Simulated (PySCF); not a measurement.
# C₁₀H₈: vibronic structure

Aim: compute the vibronic structure of C₁₀H₈ (`C#C[C@H]1c2ccc(C)cc21`).

Computed with PySCF 2.14.0 and routines of our own; the level stands in each step. Atoms count from 0.

## 1. The system as given

18 atoms, charge 0, multiplicity 1; geometry from: GFN2-xTB.

## 2. Vibronic structure: TDDFT PBE0/6-31G*

Job settings and geometry (Å):

```
{"job": {"kind": "vib", "xc": "PBE0", "basis": "6-31G*", "tda": false}, "charge": 0, "multiplicity": 1}
C      3.924023    -0.639799    -1.408704
C      3.053806    -0.781008    -0.597238
C      1.989839    -0.920962     0.348557
C      1.048076     0.223399     0.573669
C      0.323011     1.338201     0.838284
C     -0.990306     1.266381     0.333803
C     -1.483804     0.180063    -0.374513
C     -2.892701     0.185810    -0.890445
C     -0.680603    -0.953936    -0.642638
C      0.568934    -0.860158    -0.128004
H      4.697142    -0.529987    -2.108649
H      2.225558    -1.569616     1.190775
H      0.675468     2.207070     1.373879
H     -1.647256     2.107557     0.505050
H     -3.436324     1.058880    -0.539645
H     -3.421317    -0.708868    -0.563929
H     -2.893839     0.193362    -1.980397
H     -1.068466    -1.790071    -1.206272
```

Method: TDDFT PBE0/6-31G* vertical-gradient vibronic structure (displaced harmonic oscillators, Condon), gas phase.

Launch:

```sh
$ OMP_NUM_THREADS=1 python excited_run.py task.json out
```

The driver reads the jobs from task.json and runs them one after another.

The log of the run:

```text
final grid: 71576 points
cycle   1  E = -385.1818573561  dE =  2.001e+00  |g| = 4.560e-01  |ddm| = 4.636e+00
cycle   2  E = -385.1920249304  dE = -1.017e-02  |g| = 4.247e-01  |ddm| = 1.201e+00
cycle   3  E = -385.2365068183  dE = -4.448e-02  |g| = 1.073e-01  |ddm| = 6.679e-01
cycle   4  E = -385.2388547215  dE = -2.348e-03  |g| = 5.382e-02  |ddm| = 1.588e-01
cycle   5  E = -385.2395609478  dE = -7.062e-04  |g| = 1.432e-02  |ddm| = 5.472e-02
cycle   6  E = -385.2396131287  dE = -5.218e-05  |g| = 2.272e-03  |ddm| = 1.724e-02
cycle   7  E = -385.2396142776  dE = -1.149e-06  |g| = 9.899e-04  |ddm| = 3.243e-03
cycle   8  E = -385.2396145251  dE = -2.475e-07  |g| = 2.411e-04  |ddm| = 1.197e-03
cycle   9  E = -385.2396145402  dE = -1.508e-08  |g| = 6.606e-05  |ddm| = 3.555e-04
cycle  10  E = -385.2396145411  dE = -9.671e-10  |g| = 3.289e-05  |ddm| = 1.073e-04
cycle  11  E = -385.2396145414  dE = -2.817e-10  |g| = 9.252e-06  |ddm| = 4.950e-05
converged SCF energy = -385.2396145414

Singlet excitations (eV, f): 5.338 (0.0667)  5.797 (0.0070)  5.927 (0.0109)  6.005 (0.0057)  6.140 (0.0128)  6.454 (0.0825)

State S1  5.3381 eV  f = 0.06669  H->L 0.76, H-1->L+1 0.12, H-3->L+1 0.08
  relaxed dipole 1.436 D, largest gradient of the excitation energy 0.0388 Eh/bohr
  mode    cm-1        S   lambda/meV  Raman
   29   1196.1    0.1671      24.8   1.000
   18    842.6    0.2242      23.4   0.666
   27   1107.4    0.1100      15.1   0.564
   22    972.4    0.1213      14.6   0.480
   39   1757.9    0.0576      12.6   0.745
   35   1468.9    0.0582      10.6   0.525
   26   1057.4    0.0601       7.9   0.281
   12    554.9    0.1067       7.3   0.138
   32   1345.2    0.0429       7.2   0.325
   15    664.6    0.0805       6.6   0.149
    9    420.0    0.1255       6.5   0.093
   31   1257.6    0.0368       5.7   0.243
  reorganisation energy 0.1799 eV, total S 2.082, 0-0 5.1581 eV
  absorption maximum 5.164 eV, width 0.292 eV

State S5  6.1403 eV  f = 0.01283  H-2->L+1 0.51, H-3->L 0.20, H->L+1 0.19
  relaxed dipole 2.719 D, largest gradient of the excitation energy 0.0660 Eh/bohr
  mode    cm-1        S   lambda/meV  Raman
   32   1345.2    0.5161      86.1   1.000
   27   1107.4    0.4735      65.0   0.622
   39   1757.9    0.1603      34.9   0.531
   20    890.5    0.2623      29.0   0.223
    5    259.6    0.6325      20.4   0.046
   29   1196.1    0.1128      16.7   0.173
   40   2277.2    0.0505      14.2   0.280
   21    897.0    0.0968      10.8   0.083
   22    972.4    0.0773       9.3   0.078
    4    183.5    0.4085       9.3   0.015
    9    420.0    0.1328       6.9   0.025
   35   1468.9    0.0297       5.4   0.069
  reorganisation energy 0.3442 eV, total S 3.540, 0-0 5.7962 eV
  absorption maximum 5.978 eV, width 0.550 eV

State S6  6.4542 eV  f = 0.08254  H-1->L+1 0.52, H-3->L+1 0.34
  relaxed dipole 6.332 D, largest gradient of the excitation energy 0.0899 Eh/bohr
  mode    cm-1        S   lambda/meV  Raman
   40   2277.2    0.4249     120.0   1.000
    2     73.5    2.6777      24.4   0.007
   18    842.6    0.1707      17.8   0.055
   26   1057.4    0.1346      17.6   0.068
   39   1757.9    0.0634      13.8   0.089
   32   1345.2    0.0725      12.1   0.060
   24   1008.5    0.0793       9.9   0.037
   33   1398.3    0.0393       6.8   0.035
   20    890.5    0.0580       6.4   0.021
    4    183.5    0.2654       6.0   0.004
    5    259.6    0.1549       5.0   0.005
   48   3398.4    0.0106       4.5   0.056
  reorganisation energy 0.2746 eV, total S 4.630, 0-0 6.1797 eV
  absorption maximum 6.226 eV, width 0.408 eV

State T1  4.0706 eV  f = 0.00000  H->L+1 0.53, H-1->L 0.18, H-3->L 0.15
  relaxed dipole 1.049 D, largest gradient of the excitation energy 0.0419 Eh/bohr
  mode    cm-1        S   lambda/meV  Raman
   35   1468.9    0.1760      32.0   1.000
   18    842.6    0.2813      29.4   0.526
   29   1196.1    0.1863      27.6   0.702
   32   1345.2    0.1497      25.0   0.713
   27   1107.4    0.1784      24.5   0.576
   38   1640.0    0.1116      22.7   0.790
   22    972.4    0.1717      20.7   0.428
   31   1257.6    0.0394       6.1   0.164
   26   1057.4    0.0457       6.0   0.134
   37   1491.8    0.0125       2.3   0.073
   23    993.9    0.0145       1.8   0.038
    5    259.6    0.0478       1.5   0.008
  reorganisation energy 0.2073 eV, total S 1.632, 0-0 3.8634 eV
  absorption maximum 3.865 eV, width 0.210 eV
```

It took 50 s on 1 thread of Arm Neoverse V1, shared host; peak memory 0.88 GiB.

## 3. Vibronic structure: PBE/cc-pVDZ-PP

Settings changed since step 2:

```diff
@@ -1,2 +1,2 @@
-{"job": {"kind": "vib", "xc": "PBE0", "basis": "6-31G*", "tda": false}, "charge": 0, "multiplicity": 1}
+{"job": {"kind": "vib", "xc": "PBE", "basis": "cc-pVDZ-PP", "tda": true, "scf": {"max_cycle": 99}, "maxiter": 30}, "charge": 0, "multiplicity": 1}
 C      3.924023    -0.639799    -1.408704
```

Level: PBE/cc-pVDZ-PP.

The log of the run:

```text
KeyError: 'Element c (Z=6) not found in basis cc-pVDZ-PP version 0'
```

It took 0.01 s on 1 thread of Arm Neoverse V1, shared host.

**What went wrong.** The basis cc-pVDZ-PP has no functions for an element of the molecule, so the input was refused before any integral. Cure: choose a basis that covers all elements.

## 4. Outcome

| quantity | value |
| --- | --- |
| S1: vertical, reorganisation, 0-0, total S (step 2, TDDFT PBE0/6-31G*, modes from GFN2-xTB) | 5.34, 0.18, 5.16 eV; 2.1 |
| S5: vertical, reorganisation, 0-0, total S (step 2, TDDFT PBE0/6-31G*, modes from GFN2-xTB) | 6.14, 0.34, 5.80 eV; 3.5 |
| S6: vertical, reorganisation, 0-0, total S (step 2, TDDFT PBE0/6-31G*, modes from GFN2-xTB) | 6.45, 0.27, 6.18 eV; 4.6 |
| runs | 1 failed, 0 ended on unsound input |

**Reading.** The vibronic model keeps the ground-state modes (from xTB) and shifts them along the gradient alone, so it can miss much of the relaxation that a full optimisation finds.
